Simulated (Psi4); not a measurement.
**MP2/def2-TZVP (density fitting for correlation, ints tolerance 1e-08, sweep point 4) run of BCl2F (SMILES FB(Cl)Cl)**

What is the vertical electron affinity of BCl2F at MP2/def2-TZVP (density fitting for correlation, ints tolerance 1e-08, sweep point 4)? The job is set up through a Python script.

The results are computed with Psi4 1.11.

4 further runs of the same task are left out: 4 set aside as unsound or not needed.

## 1. The system as given

BCl2F: 4 atoms, total charge 0, spin state singlet. As SMILES, `FB(Cl)Cl`. Geometry: relaxed at PBE0-D4/def2-TZVP.

Bond lengths: F1–B2 1.310 Å, B2–Cl3 1.739 Å, B2–Cl4 1.739 Å. Angles: F1–B2–Cl3 119.3°, F1–B2–Cl4 119.3°, Cl3–B2–Cl4 121.5°.

## 2. The energy at MP2/def2-TZVP (density fitting for correlation, ints tolerance 1e-08, sweep point 4)

The input, calc.py:

```python
import psi4

psi4.set_memory(1600000000)
psi4.set_num_threads(1)
psi4.core.set_output_file('run.log', False)

m = psi4.geometry("""
0 1
F      0.114370    -1.165320    -0.781190
B      0.007910    -0.080610    -0.054040
Cl    -1.549540     0.373780     0.571420
Cl     1.427260     0.872140     0.263810
symmetry c1
""")

psi4.set_options({
    'basis': 'def2-TZVP',
    'reference': 'rhf',
    'puream': True,
    'scf_type': 'direct',
    'num_frozen_docc': 12,
    'ints_tolerance': 1e-08,
    'maxiter': 60,
})

E, wfn = psi4.energy("mp2", return_wfn=True)
print('E =', round(E, 9))
for k, v in sorted(psi4.core.scalar_variables().items()):
    print(f'{k:45s} {v:18.10f}')
```

Started as:

```sh
python calc.py
```

run.log:

```text
[...]
  Running in c1 symmetry.
[...]
  Nuclear repulsion =  181.669072785720459
[...]
  Multiplicity = 1
[...]
  Nalpha       = 24
  Nbeta        = 24
[...]
    Number of basis functions: 136
[...]
   @DF-RHF iter   1: -1043.30076542701318   -4.44207e-01   2.77581e-03 ADIIS/DIIS
[...]
   @RHF iter  17: -1043.34873925763009   -5.22959e-12   6.65783e-09 DIIS
[...]
    Orbital Energies [Eh]
    ---------------------
    Doubly Occupied:
       1A   -104.857588     2A   -104.857588     3A    -26.338960
       4A    -10.587809     5A    -10.587799     6A     -8.054581
       7A     -8.054580     8A     -8.053439     9A     -8.053438
      10A     -8.053266    11A     -8.053264    12A     -7.775312
      13A     -1.658084    14A     -1.160227    15A     -1.122762
      16A     -0.818222    17A     -0.735745    18A     -0.717868
      19A     -0.664481    20A     -0.564327    21A     -0.525303
      22A     -0.512718    23A     -0.485790    24A     -0.472046
[...]
  @RHF Final Energy: -1043.34873925763009
   => Energetics <=
    Nuclear Repulsion Energy =            181.6690727857204593
    One-Electron Energy =               -1804.5052256507101447
    Two-Electron Energy =                 579.4874136073597128
    Total Energy =                      -1043.3487392576300863
[...]
 Multipole Moments:
 ------------------------------------------------------------------------------------
     Multipole            Electronic (a.u.)      Nuclear  (a.u.)        Total (a.u.)
 ------------------------------------------------------------------------------------
 L = 1.  Multiply by 2.5417464519 to convert [e a0] to [Debye]
 Dipole X            :          0.0675043           -0.0786930           -0.0111886
 Dipole Y            :         -0.6878301            0.8018151            0.1139850
 Dipole Z            :         -0.4611064            0.5375133            0.0764069
 Magnitude           :                                                    0.1376800
[...]
```

Standard output:

```text
E = -1044.059162484
CURRENT CORRELATION ENERGY                         -0.7104232264
CURRENT ENERGY                                  -1044.0591624840
CURRENT REFERENCE ENERGY                        -1043.3487392576
CUSTOM SCS-MP2 CORRELATION ENERGY                  -0.6914802593
CUSTOM SCS-MP2 TOTAL ENERGY                     -1044.0402195169
DD SOLVATION ENERGY                                 0.0000000000
HF KINETIC ENERGY                                1043.3277229892
HF POTENTIAL ENERGY                             -2086.6764622468
HF TOTAL ENERGY                                 -1043.3487392576
HF VIRIAL RATIO                                     2.0000201435
MP2 CORRELATION ENERGY                             -0.7104232264
MP2 DOUBLES ENERGY                                 -0.7104232264
MP2 OPPOSITE-SPIN CORRELATION ENERGY               -0.5246221351
MP2 SAME-SPIN CORRELATION ENERGY                   -0.1858010913
MP2 SINGLES ENERGY                                 -0.0000000000
MP2 TOTAL ENERGY                                -1044.0591624840
NUCLEAR REPULSION ENERGY                          181.6690727857
ONE-ELECTRON ENERGY                             -1804.5052256507
PCM POLARIZATION ENERGY                             0.0000000000
PE ENERGY                                           0.0000000000
SCF ITERATION ENERGY                            -1043.3487392576
SCF ITERATIONS                                     17.0000000000
SCF TOTAL ENERGY                                -1043.3487392576
SCS-MP2 CORRELATION ENERGY                         -0.6914802593
SCS-MP2 TOTAL ENERGY                            -1044.0402195169
TWO-ELECTRON ENERGY                               579.4874136074
```

Wall time 15 s (1 thread of Intel Xeon at 2.70GHz, shared host); peak memory 0.26 GiB.

## 3. The doublet anion at the same level

The input, bcl2f.py:

```python
import psi4

psi4.set_memory(1600000000)
psi4.set_num_threads(1)
psi4.core.set_output_file('output.dat', False)

mol = psi4.geometry("""
-1 2
F      0.114370    -1.165320    -0.781190
B      0.007910    -0.080610    -0.054040
Cl    -1.549540     0.373780     0.571420
Cl     1.427260     0.872140     0.263810
units angstrom
symmetry c1
""")

options = {'basis': 'def2-TZVP', 'reference': 'uhf', 'puream': True, 'scf_type': 'direct', 'num_frozen_docc': 12, 'ints_tolerance': 1e-08, 'maxiter': 100}
psi4.set_options(options)

e_tot = psi4.energy('mp2')
print(f'mp2 energy: {e_tot:.10f} Eh')
```

Started as:

```sh
python bcl2f.py
```

output.dat:

```text
[...]
  Running in c1 symmetry.
[...]
  Nuclear repulsion =  181.669072785720459
[...]
  Multiplicity = 2
[...]
  Nalpha       = 25
  Nbeta        = 24
[...]
    Number of basis functions: 136
[...]
   @DF-UHF iter   1: -1043.20907185831288   -3.52513e-01   3.05281e-03 ADIIS/DIIS
[...]
   @UHF iter  21: -1043.27856861704959   -4.54747e-12   4.53661e-09 DIIS
[...]
   @S^2 Observed:                7.647441923E-01
[...]
    Orbital Energies [Eh]
    ---------------------
    Alpha Occupied:
       1A   -104.611011     2A   -104.611011     3A    -26.066276
       4A    -10.341005     5A    -10.340997     6A     -7.808408
       7A     -7.808405     8A     -7.807203     9A     -7.807202
      10A     -7.806810    11A     -7.806810    12A     -7.426905
      13A     -1.395369    14A     -0.913318    15A     -0.876522
      16A     -0.561791    17A     -0.490214    18A     -0.476584
      19A     -0.423060    20A     -0.313962    21A     -0.311288
      22A     -0.276353    23A     -0.266672    24A     -0.237077
      25A      0.029539
    Alpha Virtual:
[...]
  @UHF Final Energy: -1043.27856861704959
   => Energetics <=
    Nuclear Repulsion Energy =            181.6690727857204593
    One-Electron Energy =               -1816.5583021424654362
    Two-Electron Energy =                 591.6106607396955042
    Total Energy =                      -1043.2785686170495865
  UHF NO Occupations:
  HONO-2 :   23  A 1.9985806
  HONO-1 :   24  A 1.9959050
[...]
 Multipole Moments:
 ------------------------------------------------------------------------------------
     Multipole            Electronic (a.u.)      Nuclear  (a.u.)        Total (a.u.)
 ------------------------------------------------------------------------------------
 L = 1.  Multiply by 2.5417464519 to convert [e a0] to [Debye]
 Dipole X            :          0.0679864           -0.0786930           -0.0107066
 Dipole Y            :         -0.6927043            0.8018151            0.1091109
 Dipole Z            :         -0.4643432            0.5375133            0.0731701
 Magnitude           :                                                    0.1318093
[...]
```

The script printed:

```text
mp2 energy: -1044.0035590267 Eh
```

Wall time 21 s (1 thread of Intel Xeon at 2.70GHz, shared host); peak memory 0.26 GiB.

## 4. Results

At MP2/def2-TZVP (density fitting for correlation, ints tolerance 1e-08, sweep point 4), 12 core orbitals frozen:

| quantity | value |
| --- | --- |
| singlet BCl2F: total energy | -1044.05916 Eh |
| singlet BCl2F: HOMO energy (Hartree–Fock orbitals) | -12.85 eV |
| singlet BCl2F: LUMO energy (Hartree–Fock orbitals) | 2.87 eV |
| singlet BCl2F: HOMO–LUMO gap (Hartree–Fock orbitals) | 15.72 eV |
| singlet BCl2F: correlation energy (12 core orbitals frozen) | -710.4 mEh |
| doublet anion: total energy | -1044.00356 Eh |
| doublet anion: HOMO energy (Hartree–Fock orbitals) (highest over α and β) | 0.80 eV |
| doublet anion: LUMO energy (Hartree–Fock orbitals) (lowest over α and β) | 8.27 eV |
| doublet anion: correlation energy (12 core orbitals frozen) | -725.0 mEh |
| doublet anion: ⟨S²⟩ of the reference determinant | 0.765 |
| vertical electron affinity (to the doublet anion) | -1.513 eV |

What this shows: The anion lies 1.51 eV (146 kJ/mol) above the neutral: the electron isn't bound at this level, and such a value depends on the basis. Without diffuse functions anions come out too high. The HOMO (doublet anion) lies at positive energy, 0.80 eV: the electron is unbound at this level or held by a compact basis; values depend on the basis.
